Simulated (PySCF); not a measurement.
# C₇H₇NO: excited-state relaxation

Wanted: excited-state relaxation for C₇H₇NO (`C=C=C=C(C=C)C(N)=O`).

Programs: PySCF 2.14.0, with routines of our own; each step states its level. All values are computed. Atoms count from 0.

## (1) The system as given

16 atoms, charge 0, multiplicity 1; geometry from: GFN2-xTB.

## (2) Geometry optimisation at BHandHLYP/def2-SV(P)

What the job is given:

```
{"job": {"xc": "BHandHLYP", "basis": "def2-SV(P)", "grid": 1, "kind": "geom"}, "charge": 0, "multiplicity": 1}
C      3.455094    -0.352921     0.045940
C      2.145895    -0.286748    -0.011537
C      0.895551    -0.217771    -0.076322
C     -0.433092    -0.141514    -0.131194
C     -1.149856    -0.845504    -1.176949
C     -2.464111    -0.800636    -1.382124
C     -1.148826     0.659826     0.912345
N     -0.352135     1.546450     1.560353
O     -2.327787     0.553168     1.175504
H      4.020366    -0.922478    -0.673464
H      4.012240     0.156505     0.815856
H     -0.516170    -1.434176    -1.831065
H     -3.116377    -0.227053    -0.748149
H     -2.918655    -1.353605    -2.186938
H      0.636248     1.588691     1.384539
H     -0.745987     2.086712     2.311794
```

Run with:

```sh
$ OMP_NUM_THREADS=1 python excited_run.py task.json out
```

One launch serves the whole session: the jobs run in the order shown.

What it wrote:

```text
step   0  E = -400.27291227  max force = 0.017819
step   1  E = -400.27418835  max force = 0.004580
step   2  E = -400.27412269  max force = 0.002895
step   3  E = -400.27437534  max force = 0.001030
step   4  E = -400.27435727  max force = 0.002229
step   5  E = -400.27443323  max force = 0.001198
step   6  E = -400.27442494  max force = 0.001996
step   7  E = -400.27446782  max force = 0.000597
step   8  E = -400.27449091  max force = 0.000329
step   9  E = -400.27450490  max force = 0.000512
step  10  E = -400.27451346  max force = 0.000317
optimisation converged
```

It took 95 s on 1 thread of Arm Neoverse V1, shared host; peak memory 0.61 GiB.

The steps of the relaxation: (the energy doesn't fall at every step)

| step | energy from step 0 (eV) | largest force component (eV/Å) |
| --- | --- | --- |
| 0 | 0.0000 | 0.9163 |
| 1 | -0.0347 | 0.2355 |
| 2 | -0.0329 | 0.1489 |
| 3 | -0.0398 | 0.0530 |
| 4 | -0.0393 | 0.1146 |
| 5 | -0.0414 | 0.0616 |
| 6 | -0.0412 | 0.1026 |
| 7 | -0.0423 | 0.0307 |
| 8 | -0.0430 | 0.0169 |
| 9 | -0.0433 | 0.0263 |
| 10 | -0.0436 | 0.0163 |

Close pairs (by a distance rule), those that changed most:

```
  bond  before (Å)  after (Å)  change (Å)
 C3–C4       1.450      1.465      +0.014
 C3–C6       1.498      1.511      +0.013
 C0–H9       1.078      1.089      +0.011
C0–H10       1.078      1.089      +0.011
C5–H13       1.077      1.087      +0.010
 C1–C2       1.254      1.264      +0.010
 C6–O8       1.213      1.205      -0.008
C5–H12       1.075      1.083      +0.008
```

The end geometry stands in the next job.

```csv
at the end point,value
point group (found at 0.08 Å tolerance),C1
"rotational constants (GHz, main isotopes)","2.538, 1.101, 0.779"
dipole moment (D),3.67
```

## (3) Excited-state relaxation: TDDFT BHandHLYP/def2-SV(P)

What the job is given:

```
{"job": {"kind": "xopt", "state": "S1", "method": "TDDFT", "freq": false, "xc": "BHandHLYP", "basis": "def2-SV(P)", "grid": 1}, "charge": 0, "multiplicity": 1}
C      3.483621    -0.334802     0.005716
C      2.172455    -0.257555    -0.030866
C      0.911415    -0.184829    -0.070429
C     -0.413457    -0.116971    -0.118930
C     -1.133097    -0.817222    -1.185107
C     -2.453622    -0.901865    -1.353562
C     -1.151731     0.661610     0.944675
N     -0.418894     1.600253     1.586498
O     -2.312810     0.465439     1.198646
H      4.034159    -0.908030    -0.738707
H      4.061074     0.168623     0.779658
H     -0.479230    -1.307676    -1.902395
H     -3.152550    -0.447313    -0.661880
H     -2.849892    -1.452427    -2.203492
H      0.555128     1.743783     1.394497
H     -0.856534     2.096761     2.342905
```

With the program's defaults for keys left out, this is: TDDFT BHandHLYP/def2-SV(P) excited-state geometry optimisation, gas phase.

What it wrote:

```text
final grid: 63864 points
cycle   1  E = -400.1193700074  dE =  1.817e+00  |g| = 8.214e-01  |ddm| = 4.608e+00
cycle   2  E = -399.9485028297  dE =  1.709e-01  |g| = 1.285e+00  |ddm| = 2.561e+00
cycle   3  E = -400.2712321881  dE = -3.227e-01  |g| = 1.093e-01  |ddm| = 1.719e+00
cycle   4  E = -400.2733809820  dE = -2.149e-03  |g| = 6.748e-02  |ddm| = 1.749e-01
cycle   5  E = -400.2744447630  dE = -1.064e-03  |g| = 1.498e-02  |ddm| = 7.662e-02
cycle   6  E = -400.2745020438  dE = -5.728e-05  |g| = 5.620e-03  |ddm| = 1.973e-02
cycle   7  E = -400.2745117560  dE = -9.712e-06  |g| = 2.275e-03  |ddm| = 9.187e-03
cycle   8  E = -400.2745133109  dE = -1.555e-06  |g| = 6.723e-04  |ddm| = 4.504e-03
cycle   9  E = -400.2745134337  dE = -1.228e-07  |g| = 3.149e-04  |ddm| = 1.383e-03
cycle  10  E = -400.2745134622  dE = -2.848e-08  |g| = 8.109e-05  |ddm| = 5.202e-04
cycle  11  E = -400.2745134641  dE = -1.925e-09  |g| = 1.674e-05  |ddm| = 1.521e-04
cycle  12  E = -400.2745134642  dE = -6.594e-11  |g| = 1.077e-05  |ddm| = 3.691e-05
converged SCF energy = -400.2745134642

vertical S1 at the ground-state geometry: 3.9440 eV
step    E(state)/Eh    max force   excitation/eV  root
  0    -400.12613898   0.058076     3.9544      1
  1    -400.13120852   0.014156     3.7937      1
  2    -400.13218315   0.011044     3.7566      1
  3    -400.13297021   0.010510     3.7237      1
  4    -400.13681880   0.015049     3.5834      1
  5    -400.14497437   0.015203     3.0390      1
  6    -400.16191950   0.027104     1.5258      1
  7    -399.86198758   0.061456     7.5364      1
  8    -400.18438896   0.040729     0.3049      1
optimisation not converged (near crossing with ground state)
```

Run time: 4.5 min. Hardware: 1 thread of Arm Neoverse V1, shared host; peak memory 0.9 GiB.

Diagnosis: The excited state lay within 0.8 eV of the ground state, the driver's bar for a possible crossing, so it stopped. Cure: use a multireference or spin-flip method there. Numbers from the part that failed are no properties of the molecule.

## (4) Excited-state relaxation: UKS BHandHLYP/def2-SV(P)

Settings changed since step 3:

```diff
@@ -1,2 +1,2 @@
-{"job": {"kind": "xopt", "state": "S1", "method": "TDDFT", "freq": false, "xc": "BHandHLYP", "basis": "def2-SV(P)", "grid": 1}, "charge": 0, "multiplicity": 1}
+{"job": {"kind": "xopt", "state": "T1", "method": "UKS", "freq": false, "xc": "BHandHLYP", "basis": "def2-SV(P)", "grid": 1}, "charge": 0, "multiplicity": 1}
 C      3.483621    -0.334802     0.005716
```

With the program's defaults for keys left out, this is: UKS BHandHLYP/def2-SV(P) excited-state geometry optimisation, gas phase.

What it wrote:

```text
final grid: 63864 points
cycle   1  E = -400.1193700074  dE =  1.817e+00  |g| = 8.214e-01  |ddm| = 4.608e+00
cycle   2  E = -399.9485028297  dE =  1.709e-01  |g| = 1.285e+00  |ddm| = 2.561e+00
cycle   3  E = -400.2712321881  dE = -3.227e-01  |g| = 1.093e-01  |ddm| = 1.719e+00
cycle   4  E = -400.2733809820  dE = -2.149e-03  |g| = 6.748e-02  |ddm| = 1.749e-01
cycle   5  E = -400.2744447630  dE = -1.064e-03  |g| = 1.498e-02  |ddm| = 7.662e-02
cycle   6  E = -400.2745020438  dE = -5.728e-05  |g| = 5.620e-03  |ddm| = 1.973e-02
cycle   7  E = -400.2745117560  dE = -9.712e-06  |g| = 2.275e-03  |ddm| = 9.187e-03
cycle   8  E = -400.2745133109  dE = -1.555e-06  |g| = 6.723e-04  |ddm| = 4.504e-03
cycle   9  E = -400.2745134337  dE = -1.228e-07  |g| = 3.149e-04  |ddm| = 1.383e-03
cycle  10  E = -400.2745134622  dE = -2.848e-08  |g| = 8.109e-05  |ddm| = 5.202e-04
cycle  11  E = -400.2745134641  dE = -1.925e-09  |g| = 1.674e-05  |ddm| = 1.521e-04
cycle  12  E = -400.2745134642  dE = -6.594e-11  |g| = 1.077e-05  |ddm| = 3.691e-05
converged SCF energy = -400.2745134642

vertical T1 at the ground-state geometry: 1.9845 eV
step    E(state)/Eh    max force   <S^2>
  0    -400.19236159   0.226848    2.0585
  1    -400.22623963   0.010348    2.0654
  2    -400.22650208   0.012398    2.0661
  3    -400.22764484   0.008504    2.0663
  4    -400.22744076   0.007045    2.0662
  5    -400.22805947   0.003832    2.0659
  6    -400.22771783   0.004813    2.0672
  7    -400.22803010   0.002692    2.0668
  8    -400.22815997   0.001377    2.0664
  9    -400.22825929   0.000821    2.0661
 10    -400.22834368   0.000823    2.0662
 11    -400.22845369   0.000665    2.0664
 12    -400.22862512   0.000887    2.0670
 13    -400.22890089   0.001591    2.0685
 14    -400.22886075   0.003856    2.0684
 15    -400.22927050   0.001885    2.0691
 16    -400.23005582   0.002667    2.0716
 17    -400.23082984   0.003273    2.0740
 18    -400.23273095   0.006477    2.0801
 19    -400.23243403   0.015925    2.0854
 20    -400.23437876   0.007291    2.0852
 21    -400.23636225   0.007985    2.0885
 22    -400.23747871   0.005909    2.0933
 23    -400.23988146   0.006141    2.0958
 24    -400.24036470   0.009104    2.0959
 25    -400.24106286   0.001125    2.0969
 26    -400.24106757   0.001211    2.0969
 27    -400.24107990   0.000358    2.0968
optimisation converged
vertical emission -1.3847 eV, adiabatic 0.9098 eV, Stokes shift 3.3692 eV, reorganisation 1.0747 (excited) and 2.2945 eV (ground)
```

It took 6.9 min on 1 thread of Arm Neoverse V1, shared host; peak memory 0.69 GiB.

From this job:

```csv
quantity,value
"vertical gap at the ground-state geometry, T1",1.98 eV
"adiabatic energy, T1",0.91 eV
"vertical gap at the relaxed geometry, T1",-1.38 eV
"difference of the two gaps, T1",3.37 eV
"geometry moved (RMSD), T1",0.529 Å
```

Bonds of the start that changed most:

| bond | start (Å) | end (Å) |
| --- | --- | --- |
| C2–C3 | 1.327 | 1.406 |
| C0–C1 | 1.314 | 1.372 |
| C3–C4 | 1.465 | 1.419 |
| C1–C2 | 1.264 | 1.230 |
| C4–C5 | 1.334 | 1.363 |
| C3–C6 | 1.511 | 1.498 |

Mulliken spin populations:

C0 0.89; C1 -0.02; C2 0.30; C3 0.63; C4 -0.36; C5 0.62; C6 -0.05; N7 0.03; O8 0.07; H9 -0.03; H10 -0.03; H11 0.02; H12 -0.03; H13 -0.03; H14 0.00; H15 0.00

## (5) Results

| quantity | value |
| --- | --- |
| point group | C1 |
| rotational constants (main isotopes) | 2.54, 1.10, 0.78 GHz |
| vertical gap at the ground-state geometry, T1 (step 4, UKS BHandHLYP/def2-SV(P)) | 1.98 eV |
| adiabatic energy, T1 (step 4, UKS BHandHLYP/def2-SV(P)) | 0.91 eV |
| vertical gap at the relaxed geometry, T1 (step 4, UKS BHandHLYP/def2-SV(P)) | -1.38 eV |
| difference of the two gaps, T1 (step 4, UKS BHandHLYP/def2-SV(P)) | 3.37 eV |
| runs | 1 failed, 0 ended on unsound input |

What this shows: The optimisation took 10 steps and gained 0.044 eV; among the close pairs (by a distance rule), C3–C4 changed most, from 1.450 to 1.465 Å. In step 4 the harmonic model is doubtful. Where no frequencies were run, the relaxed excited state may be a saddle. In step 4 the gap at the relaxed geometry is under 0.8 eV (below zero), where a single closed-shell reference fails, so that gap and differences built on it are unreliable. In step 4 (excited-state relaxation), among the bonds C2–C3 changes most, from 1.327 to 1.406 Å. The atoms move far more than that, so angles or torsions carry the main change.
